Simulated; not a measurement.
# CH3ClSi: interaction energy of a dimer with the counterpoise correction, by script

How strongly do two molecules of CH3ClSi bind, and how much of that is basis error? The task is the interaction energy of a dimer with the counterpoise correction, for CH3ClSi.

All numbers are computed with an electronic-structure code, driven from Python. Level of theory: MP2/cc-pVDZ.

## Step 1: The system

Bond lengths: C1–Si2 1.791 Å, Si2–Cl3 2.030 Å, C1–H4 1.154 Å, C1–H5 1.142 Å, C1–H6 1.086 Å. Angles: C1–Si2–Cl3 107.2°, Si2–C1–H4 112.6°, Si2–C1–H5 112.1°, Si2–C1–H6 115.7°, H4–C1–H5 105.5°, H4–C1–H6 107.4°, H5–C1–H6 102.5°.

The script holds or builds the structure itself.

## Step 2: Script

The input, ch3clsi_dimer.py:

```python
'''Interaction energy of two CH3ClSi molecules, with the counterpoise correction.'''

import logging
import sys

import dft as az

logging.basicConfig(stream=sys.stdout, format='%(levelname)s %(message)s')
log = logging.getLogger('ch3clsi')
log.setLevel(logging.INFO)

FIRST = [
    ('C', (-0.4053, 0.3527, -0.1702)),
    ('Si', (0.2712, -0.6247, 1.1695)),
    ('Cl', (1.8945, -1.6006, 0.4397)),
    ('H', (0.3348, 1.1508, -0.5547)),
    ('H', (-1.3385, 0.9296, 0.1479)),
    ('H', (-0.7566, -0.2076, -1.0322)),
]
SECOND = [
    ('C', (-3.0358, -2.5722, 1.3112)),
    ('Si', (-4.0957, -1.5805, 2.3605)),
    ('Cl', (-6.0046, -1.8797, 1.7388)),
    ('H', (-3.2558, -3.7019, 1.3995)),
    ('H', (-1.9322, -2.4539, 1.5813)),
    ('H', (-3.0485, -2.3197, 0.2546)),
]

def energy(atoms, ghosts=()):
    molecule = az.Crystal.molecule()
    for symbol, xyz in atoms:
        molecule = molecule.atom(symbol, xyz)
    calc = (
        molecule.calculation()
        .basis(gaussian='cc-pVDZ')
        .correlation('mp2')
    )
    deck = calc.input()
    if ghosts:
        deck = deck.set(az.key.basis.gaussian.ghost_atoms, [{'symbol': s, 'position_ang': list(xyz)} for s, xyz in ghosts])
    return az.Session.from_dict(deck).plan().execute().report['free_energy_ev']

# ghost atoms carry the functions of the partner
both = energy(FIRST + SECOND)
alone = energy(FIRST) + energy(SECOND)
ghosted = energy(FIRST, SECOND) + energy(SECOND, FIRST)
log.info(f'dimer {both:.6f} eV')
log.info(f'interaction, uncorrected   {96.485332 * (both - alone):8.3f} kJ/mol')
log.info(f'interaction, counterpoise  {96.485332 * (both - ghosted):8.3f} kJ/mol')
log.info(f'basis-set superposition    {96.485332 * (alone - ghosted):8.3f} kJ/mol')
```

## Step 3: What the engine is handed

The package turns the script's settings into the engine's input (first run):

```yaml
crystal:
  periodic: [false, false, false]
  atoms:
    - { symbol: C, position_ang: [-0.4053, 0.3527, -0.1702] }
    - { symbol: Si, position_ang: [0.2712, -0.6247, 1.1695] }
    - { symbol: Cl, position_ang: [1.8945, -1.6006, 0.4397] }
    - { symbol: H, position_ang: [0.3348, 1.1508, -0.5547] }
    - { symbol: H, position_ang: [-1.3385, 0.9296, 0.1479] }
    - { symbol: H, position_ang: [-0.7566, -0.2076, -1.0322] }
    - { symbol: C, position_ang: [-3.0358, -2.5722, 1.3112] }
    - { symbol: Si, position_ang: [-4.0957, -1.5805, 2.3605] }
    - { symbol: Cl, position_ang: [-6.0046, -1.8797, 1.7388] }
    - { symbol: H, position_ang: [-3.2558, -3.7019, 1.3995] }
    - { symbol: H, position_ang: [-1.9322, -2.4539, 1.5813] }
    - { symbol: H, position_ang: [-3.0485, -2.3197, 0.2546] }
basis:
  gaussian:
    orbitals: cc-pVDZ
correlation:
  method: mp2
```

## Step 4: Running it

Started as:

```console
python ch3clsi_dimer.py
```

Standard output:

```text
INFO dimer -42907.449739 eV
INFO interaction, uncorrected     -2.267 kJ/mol
INFO interaction, counterpoise     0.925 kJ/mol
INFO basis-set superposition       3.192 kJ/mol
```

Run time: 14 s. Hardware: 1 thread of Arm Neoverse V1, shared host; peak memory 0.43 GiB.

## Step 5: What changed from run to run

The engine's inputs for some of the other runs:

Run 2, against run 1:

```diff
@@ -10,6 +9,0 @@
-    - { symbol: C, position_ang: [-3.0358, -2.5722, 1.3112] }
-    - { symbol: Si, position_ang: [-4.0957, -1.5805, 2.3605] }
-    - { symbol: Cl, position_ang: [-6.0046, -1.8797, 1.7388] }
-    - { symbol: H, position_ang: [-3.2558, -3.7019, 1.3995] }
-    - { symbol: H, position_ang: [-1.9322, -2.4539, 1.5813] }
-    - { symbol: H, position_ang: [-3.0485, -2.3197, 0.2546] }
```

Run 3, against run 1:

```diff
@@ -4,6 +3,0 @@
-    - { symbol: C, position_ang: [-0.4053, 0.3527, -0.1702] }
-    - { symbol: Si, position_ang: [0.2712, -0.6247, 1.1695] }
-    - { symbol: Cl, position_ang: [1.8945, -1.6006, 0.4397] }
-    - { symbol: H, position_ang: [0.3348, 1.1508, -0.5547] }
-    - { symbol: H, position_ang: [-1.3385, 0.9296, 0.1479] }
-    - { symbol: H, position_ang: [-0.7566, -0.2076, -1.0322] }
```

Run 4, against run 1:

```diff
@@ -10,6 +9,0 @@
-    - { symbol: C, position_ang: [-3.0358, -2.5722, 1.3112] }
-    - { symbol: Si, position_ang: [-4.0957, -1.5805, 2.3605] }
-    - { symbol: Cl, position_ang: [-6.0046, -1.8797, 1.7388] }
-    - { symbol: H, position_ang: [-3.2558, -3.7019, 1.3995] }
-    - { symbol: H, position_ang: [-1.9322, -2.4539, 1.5813] }
-    - { symbol: H, position_ang: [-3.0485, -2.3197, 0.2546] }
@@ -18,0 +13,7 @@
+    ghost_atoms:
+      - { symbol: C, position_ang: [-3.0358, -2.5722, 1.3112] }
+      - { symbol: Si, position_ang: [-4.0957, -1.5805, 2.3605] }
+      - { symbol: Cl, position_ang: [-6.0046, -1.8797, 1.7388] }
+      - { symbol: H, position_ang: [-3.2558, -3.7019, 1.3995] }
+      - { symbol: H, position_ang: [-1.9322, -2.4539, 1.5813] }
+      - { symbol: H, position_ang: [-3.0485, -2.3197, 0.2546] }
```

## Step 6: The engine's runs

From the records of these 5 runs:

```csv
run,system,ghost atoms,energy (eV),iterations in all,CPU time (s)
1,C2H6Cl2Si2,not set,-42907.4497,32,6.7
2,CH3ClSi,not set,-21453.7131,18,0.66
3,CH3ClSi,not set,-21453.7132,15,0.64
4,CH3ClSi,a list of 6,-21453.7340,18,2.6
5,CH3ClSi,a list of 6,-21453.7253,18,2.6
```

Totals carry meaning only in balanced differences at one level of theory.

## Step 7: Summary of results

| quantity | value |
| --- | --- |
| interaction energy, uncorrected | -2.267 kJ/mol |
| interaction energy, counterpoise | 0.925 kJ/mol |
| runs compared | 5 |

**Reading.** The counterpoise correction turns the binding into repulsion: what looked like attraction was the basis set's error. Uncorrected it is -2.267 kJ/mol, with the counterpoise correction 0.925 kJ/mol; the difference, 3.19 kJ/mol, is the superposition error. The sign changes with the correction, so this basis doesn't settle it. The dimer is a generated trial pose of unrelaxed monomers, not a minimum, so the figure is no binding energy, and the basis set is small.
